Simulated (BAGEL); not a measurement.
# PBE0/cc-pVDZ (density fitting with qzvpp-jkfit) run of [C2CuO2]+ (SMILES [O+]#[C-]->[Cu+]<-[C-]#[O+])

What is the energy change on altering one bond length of [C2CuO2]+ at PBE0/cc-pVDZ (density fitting with qzvpp-jkfit)? 

The results are computed with BAGEL 1.2.2.

12 further runs of the same task are left out: 10 that didn't finish, 2 set aside as unsound or not needed.

## Step 1: The molecule

[C2CuO2]+: 5 atoms, total charge +1, spin state singlet. As SMILES, `[O+]#[C-]->[Cu+]<-[C-]#[O+]`. The shape comes from GFN2-xTB, which is rough for such elements, and wasn't checked as a minimum.

Bond lengths: Cu1–C2 1.931 Å, C2–O3 1.111 Å, Cu1–C4 1.929 Å, C4–O5 1.112 Å. Angles: Cu1–C2–O3 179.5°, C2–Cu1–C4 179.3°, Cu1–C4–O5 179.7°.

## Step 2: The energy at PBE0/cc-pVDZ (density fitting with qzvpp-jkfit)

File input.json:

```json
{ "bagel" : [

{
  "title" : "molecule",
  "basis" : "cc-pvdz.json",
  "df_basis" : "qzvpp-jkfit",
  "angstrom" : "true",
  "geometry" : [
    { "atom" : "Cu", "xyz" : [       0.003420,       0.013350,      -0.001180 ] },
    { "atom" : "C", "xyz" : [       0.005270,       0.010890,       1.930270 ] },
    { "atom" : "O", "xyz" : [      -0.002280,       0.010930,       3.041690 ] },
    { "atom" : "C", "xyz" : [      -0.000620,      -0.008360,      -1.929680 ] },
    { "atom" : "O", "xyz" : [      -0.005800,      -0.026810,      -3.041090 ] }
  ]
},

{ "title" : "ks", "xc_func" : "pbe0", "charge" : 1 },

{ "title" : "print", "file" : "orbitals.molden", "orbitals" : "true" }

]}
```

The basis set cc-pVDZ is read from a file made from the Basis Set Exchange's data (not shown).

Launch:

```bash
BAGEL_NUM_THREADS=1 BAGEL input.json > input.out
```

Output (excerpt; [...] marks lines left out):

```text
* using 1 threads per process

  ===============================================================
  ===============================================================

  *** Geometry ***

  { "atom" : "Cu", "xyz" : [      0.006463,      0.025228,     -0.002230 ] },
  { "atom" : "C", "xyz" : [      0.009959,      0.020579,      3.647682 ] },
  { "atom" : "O", "xyz" : [     -0.004309,      0.020655,      5.747961 ] },
  { "atom" : "C", "xyz" : [     -0.001172,     -0.015798,     -3.646567 ] },
  { "atom" : "O", "xyz" : [     -0.010960,     -0.050664,     -5.746827 ] },

  Number of auxiliary basis functions:      568

  Since a DF basis is specified, we compute 2- and 3-index integrals:
    o Being stored without compression. Storage requirement is 0.045 GB

  Number of basis functions:       99
  Number of electrons      :       57

    * METHOD: MOLECULE                             0.44

  *** Kohn-Sham DFT ***

    * Removing 7754 points whose weight is below 1.00e-10
    * Grid points: 66776

  === Nuclear Repulsion ===
   242.5689493781

       - DIIS with orbital gradients will be used.

  === KS iteration (pbe0 / cc-pvdz.json) ===
      0      -1592.57330413          0.10453097           0.38
      1      -1629.21004174          0.23468598           0.36
      2      -1606.70030896          0.13935422           0.37
      3      -1665.03197226          0.18136508           0.37
      4      -1714.70938637          0.23799223           0.36
      5      -1722.86840177          0.22265001           0.36
      6      -1720.92066419          0.22390200           0.37
      7      -1713.89097391          0.23263743           0.37
      8      -1612.29494391          0.15667808           0.36
      9      -1657.98480914          0.17238665           0.36
     10      -1818.26883185          0.13538657           0.37
     11      -1826.86734767          0.18554712           0.38
     12      -1834.35128629          0.17451042           0.38
     13      -1826.24470003          0.13859300           0.38
     14      -1691.95485009          0.10965510           0.38
     15      -1705.59498909          0.22054542           0.37
     16      -1661.69886935          0.20278700           0.36
     17      -1704.80300106          0.27459284           0.38
     18      -1708.74789753          0.24312800           0.38
     19      -1661.89108198          0.19294088           0.37
     20      -1612.15940346          0.15143938           0.37
     21      -1725.71770012          0.23474157           0.36
     22      -1810.17352058          0.25926091           0.36
     23      -1726.52035834          0.24731309           0.35
     24      -1762.93210176          0.44160385           0.34
     25      -1660.64618144          0.18788768           0.35
     26      -1686.51686841          0.10062421           0.36
[... 15 lines of this table left out ...]
     42      -1866.34381872          0.01547631           0.36
     43      -1866.49550370          0.00582644           0.36
     44      -1866.50636831          0.00226630           0.36
     45      -1866.50959676          0.00087288           0.36
     46      -1866.50991039          0.00026951           0.36
     47      -1866.50994944          0.00001509           0.36
     48      -1866.50994958          0.00000759           0.36
     49      -1866.50994962          0.00000106           0.34
     50      -1866.50994962          0.00000025           0.35
     51      -1866.50994962          0.00000011           0.37
     52      -1866.50994962          0.00000003           0.36
     53      -1866.50994962          0.00000002           0.36
     54      -1866.50994962          0.00000001           0.36
    * SCF iteration converged.

    * Permanent dipole moment:
           (   -0.002679,    -0.006334,    -0.002269) a.u.

    * METHOD: KS                                  20.33

    * METHOD: PRINT                                0.03

  ===============================================================
```

It took 21 s on 1 thread of Arm Neoverse V1, shared host; peak memory 0.36 GiB.

## Step 3: The distorted shape

File calc.json:

```json
{ "bagel" : [

{
  "title" : "molecule",
  "basis" : "cc-pvdz.json",
  "df_basis" : "qzvpp-jkfit",
  "angstrom" : true,
  "geometry" : [
    { "atom" : "Cu", "xyz" : [    0.008268,    0.039402,    2.313042 ] },
    { "atom" : "C", "xyz" : [    0.010118,    0.036942,    4.244492 ] },
    { "atom" : "O", "xyz" : [    0.002568,    0.036982,    5.355912 ] },
    { "atom" : "C", "xyz" : [   -0.000620,   -0.008360,   -1.929680 ] },
    { "atom" : "O", "xyz" : [   -0.005800,   -0.026810,   -3.041090 ] }
  ]
},
{
  "title" : "ks",
  "xc_func" : "pbe0",
  "charge" : 1
},
{
  "title" : "print",
  "file" : "orbitals.molden",
  "orbitals" : true
}

]}
```

The basis set cc-pVDZ is read from a file made from the Basis Set Exchange's data (not shown).

Launch:

```bash
BAGEL_NUM_THREADS=1 BAGEL calc.json > calc.out
```

Output:

```text
* using 1 threads per process

  ===============================================================
  ===============================================================

  *** Geometry ***

  { "atom" : "Cu", "xyz" : [      0.015624,      0.074459,      4.371016 ] },
  { "atom" : "C", "xyz" : [      0.019120,      0.069810,      8.020927 ] },
  { "atom" : "O", "xyz" : [      0.004853,      0.069886,     10.121207 ] },
  { "atom" : "C", "xyz" : [     -0.001172,     -0.015798,     -3.646567 ] },
  { "atom" : "O", "xyz" : [     -0.010960,     -0.050664,     -5.746827 ] },

  Number of auxiliary basis functions:      568

  Since a DF basis is specified, we compute 2- and 3-index integrals:
    o Being stored without compression. Storage requirement is 0.045 GB

  Number of basis functions:       99
  Number of electrons      :       57

    * METHOD: MOLECULE                             0.43

  *** Kohn-Sham DFT ***

    * Removing 6728 points whose weight is below 1.00e-10
    * Grid points: 67802

  === Nuclear Repulsion ===
   192.4432073653

       - DIIS with orbital gradients will be used.

  === KS iteration (pbe0 / cc-pvdz.json) ===
      0      -1580.11262508          0.09838903           0.39
      1      -1552.07001849          0.18928889           0.37
      2      -1448.07956509          0.15101316           0.37
      3      -1659.40423585          0.12159024           0.38
      4      -1817.86206896          0.15900377           0.37
      5      -1859.81712696          0.09738344           0.38
      6      -1771.88704348          0.17150103           0.38
      7      -1823.09217075          0.14122096           0.38
      8      -1809.18125703          0.14703611           0.37
      9      -1701.21347673          0.19766681           0.37
     10      -1865.68385363          0.03045149           0.38
     11      -1861.66641405          0.10365577           0.38
     12      -1860.23172333          0.11134435           0.38
     13      -1862.76171510          0.09321915           0.38
     14      -1864.94358659          0.05063561           0.37
     15      -1866.42190464          0.00589943           0.37
     16      -1866.42913910          0.00559348           0.38
     17      -1866.44795162          0.00215200           0.38
     18      -1866.45117622          0.00040216           0.37
     19      -1866.45127788          0.00006851           0.38
     20      -1866.45127732          0.00008357           0.37
     21      -1866.45128179          0.00001431           0.38
     22      -1866.45128183          0.00001355           0.38
     23      -1866.45128193          0.00000225           0.38
     24      -1866.45128193          0.00000120           0.38
     25      -1866.45128193          0.00000058           0.38
     26      -1866.45128193          0.00000008           0.38
     27      -1866.45128193          0.00000010           0.38
     28      -1866.45128193          0.00000002           0.39
     29      -1866.45128193          0.00000001           0.39
    * SCF iteration converged.

    * Permanent dipole moment:
           (   -0.005329,    -0.022715,    -1.396433) a.u.

    * METHOD: KS                                  11.77

    * METHOD: PRINT                                0.03

  ===============================================================
```

Run time: 13 s. Hardware: 1 thread of Arm Neoverse V1, shared host; peak memory 0.36 GiB.

## Step 4: Results

At PBE0/cc-pVDZ (density fitting with qzvpp-jkfit):

| quantity | value |
| --- | --- |
| first shape: total energy | -1866.50995 Eh |
| first shape: HOMO energy | -14.46 eV |
| first shape: LUMO energy | -7.73 eV |
| first shape: HOMO–LUMO gap | 6.73 eV |
| distorted shape: total energy | -1866.45128 Eh |
| distorted shape: HOMO energy | -13.94 eV |
| distorted shape: LUMO energy | -8.20 eV |
| distorted shape: HOMO–LUMO gap | 5.74 eV |
| energy change with the Cu1–C4 bond stretched from 1.929 to 4.243 Å | 1.596 eV |

**Reading.** With the Cu1–C4 bond stretched from 1.929 to 4.243 Å the energy rises by 1.60 eV (154 kJ/mol). The first shape isn't relaxed at this level, so the change isn't measured from a minimum.
